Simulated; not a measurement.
# Lv in [Rn] 5f14 6d10 7s2 7p4: an all-electron calculation

Wanted: eigenvalues, radial structure and energy terms of neutral livermorium.

Method: Dirac Kohn-Sham, PBEsol, spin-unpolarised, spherical densities, finite nucleus; open shells fill j = l - 1/2 first. Code: a radial shooting solver on a logarithmic mesh, Libxc functionals.

**1. The atom as given**

```
element            : livermorium (Z = 116)
charge             : 0
electrons          : 116
configuration      : [Rn] 5f14 6d10 7s2 7p4
nuclear rms radius : 6.1226 fm
```

In the logs a row gives level, spin channel, occupation and eigenvalue; Etot, Ekin, Encl (electron-nucleus), Eh (Hartree) and Exc are energies, all in hartree; err is the last residual, it the number of iterations.

**2. The run**

Input:

```text
Z 116
configuration [Rn] 5f14 6d10 7s2 7p4 6f0 7d0
relativity Dirac
functional pbe_sol,pbe_sol
spin unpolarised
j_filling energy
nucleus finite rms 6.1226 fm
c 137.035999084
```

The log of the run:

```text
1s1/2   1   2.0000       -7750.96390310
2s1/2   1   2.0000       -1603.56397442
2p1/2   1   2.0000       -1569.61519326
2p3/2   1   4.0000       -1080.43999219
3s1/2   1   2.0000        -433.48413944
3p1/2   1   2.0000        -415.41559805
3p3/2   1   4.0000        -296.39497725
3d3/2   1   4.0000        -266.66128574
3d5/2   1   6.0000        -247.31700894
4s1/2   1   2.0000        -126.24376363
4p1/2   1   2.0000        -117.05522714
4p3/2   1   4.0000         -82.73529799
4d3/2   1   4.0000         -68.15261816
4d5/2   1   6.0000         -62.84441711
4f5/2   1   6.0000         -43.75844859
4f7/2   1   8.0000         -42.17809641
5s1/2   1   2.0000         -34.10337853
5p1/2   1   2.0000         -29.86341164
5p3/2   1   4.0000         -19.76311927
5d3/2   1   4.0000         -13.51520032
5d5/2   1   6.0000         -12.12515743
5f5/2   1   6.0000          -4.66544276
5f7/2   1   8.0000          -4.35188416
6s1/2   1   2.0000          -6.87937671
6p1/2   1   2.0000          -5.25790239
6p3/2   1   4.0000          -2.95093388
6d3/2   1   4.0000          -1.02830265
6d5/2   1   6.0000          -0.82412674
7s1/2   1   2.0000          -0.73918077
7p1/2   1   2.0000          -0.35893816
7p3/2   1   2.0000          -0.13242155
6f5/2   1   0.0000           0.00026608
6f7/2   1   0.0000           0.00026608
7d3/2   1   0.0000           0.00017832
7d5/2   1   0.0000           0.00017832
Etot -52227.57930275192
Ekin 77876.95311030258
Encl -147707.67781027855
Eh 18348.199738355368
Exc -745.054341131319
err 1.3811082518302052e-09
it 15
```

**3. Orbitals and density**

Radial moments (bohr):

```
level  occupation  energy (eV)       <r>  outermost maximum (interpolated)  90 % within  nodes
1s1/2           2      -210914  0.009157                           0.00477       0.0176      0
2s1/2           2       -43635   0.03749                            0.0322       0.0610      1
2p1/2           2       -42711   0.02865                            0.0203       0.0509      0
2p3/2           4       -29400   0.04281                            0.0331       0.0699      0
3s1/2           2     -11795.7    0.1001                            0.0935        0.150      2
3p1/2           2     -11304.0   0.09194                            0.0845        0.141      1
3p3/2           4      -8065.3    0.1172                             0.109        0.176      1
3d3/2           4      -7256.2   0.09964                            0.0822        0.155      0
3d5/2           6      -6729.8    0.1063                            0.0881        0.164      0
4s1/2           2      -3435.3    0.2148                             0.208        0.309      3
4p1/2           2      -3185.2    0.2096                             0.201        0.305      2
4p3/2           4      -2251.3    0.2553                             0.246        0.368      2
4d3/2           4      -1854.5    0.2462                             0.232        0.363      1
4d5/2           6      -1710.1    0.2580                             0.243        0.379      1
4f5/2           6      -1190.7    0.2369                             0.198        0.360      0
4f7/2           8      -1147.7    0.2423                             0.202        0.367      0
5s1/2           2      -928.00    0.4224                             0.412        0.595      4
5p1/2           2      -812.62    0.4270                             0.413        0.606      3
5p3/2           4      -537.78    0.5147                             0.496        0.728      3
5d3/2           4      -367.77    0.5397                             0.510        0.776      2
5d5/2           6      -329.94    0.5647                             0.532        0.812      2
6s1/2           2      -187.20    0.8446                             0.803         1.18      5
6p1/2           2      -143.07    0.8904                             0.836         1.26      4
5f5/2           6      -126.95    0.6347                             0.562        0.947      1
5f7/2           8      -118.42    0.6496                             0.574        0.970      1
6p3/2           4      -80.299     1.108                              1.02         1.57      4
6d3/2           4      -27.982     1.364                              1.18         2.00      3
6d5/2           6      -22.426     1.459                              1.25         2.15      3
7s1/2           2      -20.114     1.983                              1.75         2.85      6
7p1/2           2       -9.767     2.368                              1.99         3.50      5
7p3/2           2       -3.603     3.433                              2.75         5.21      5
```

Radial density 4πr²ρ:

```
r (bohr)  4πr²ρ (e/bohr)
0.000597           57.00
0.000972           91.63
 0.00158           137.2
 0.00256           185.5
 0.00417           218.7
 0.00679           213.0
  0.0110           183.6
  0.0179           198.6
  0.0289           236.7
  0.0471           199.7
  0.0767           238.5
   0.124           185.2
   0.202           192.1
   0.326           92.53
   0.531           77.75
   0.866           33.44
    1.40           14.46
    2.28           4.317
    3.71          0.8591
    6.00         0.09729
```

Radial Coulomb (F) and exchange (G) integrals, eV:

```
integral        shells  value
      F0  7p3/2, 7p3/2  7.186
      F2  7p3/2, 7p3/2  3.811
      F0  7p3/2, 7p1/2  8.292
      F2  7p3/2, 7p1/2  3.997
      G0  7p3/2, 7p1/2  6.198
      G2  7p3/2, 7p1/2  3.441
      F0  7p3/2, 7s1/2  8.653
      G1  7p3/2, 7s1/2  3.291
      F0  7p3/2, 6d5/2  9.019
      F2  7p3/2, 6d5/2  2.738
```

X-ray form factor f at sin θ/λ (1/Å): 0.05: 114.33, 0.15: 104.82, 0.25: 93.79, 0.4: 79.49, 0.6: 65.13, 1: 46.70, 1.5: 34.27.

**4. Results**

```
                        quantity                   value
                    total energy     -52227.5793 hartree
exchange-correlation share of it                  1.43 %
                            −T/E                  1.4911
          highest occupied level        7p3/2, -3.603 eV
    most extended occupied level  7p3/2, <r> = 3.43 bohr
 radius at density 0.001 e/bohr³               4.83 bohr
    maxima of the radial density                       5
```

7 principal shells are occupied and 5 maxima appear in the radial density; where shells overlap, one shows as a shoulder or not at all. −T/E is 1.491: with relativity the kinetic term as defined here no longer equals −E. No measured value stands beside this run: past hassium the ground configuration itself is only predicted.

Time and hardware: the run behind this took 0.27 s (wall time) on one thread (processor not recorded).
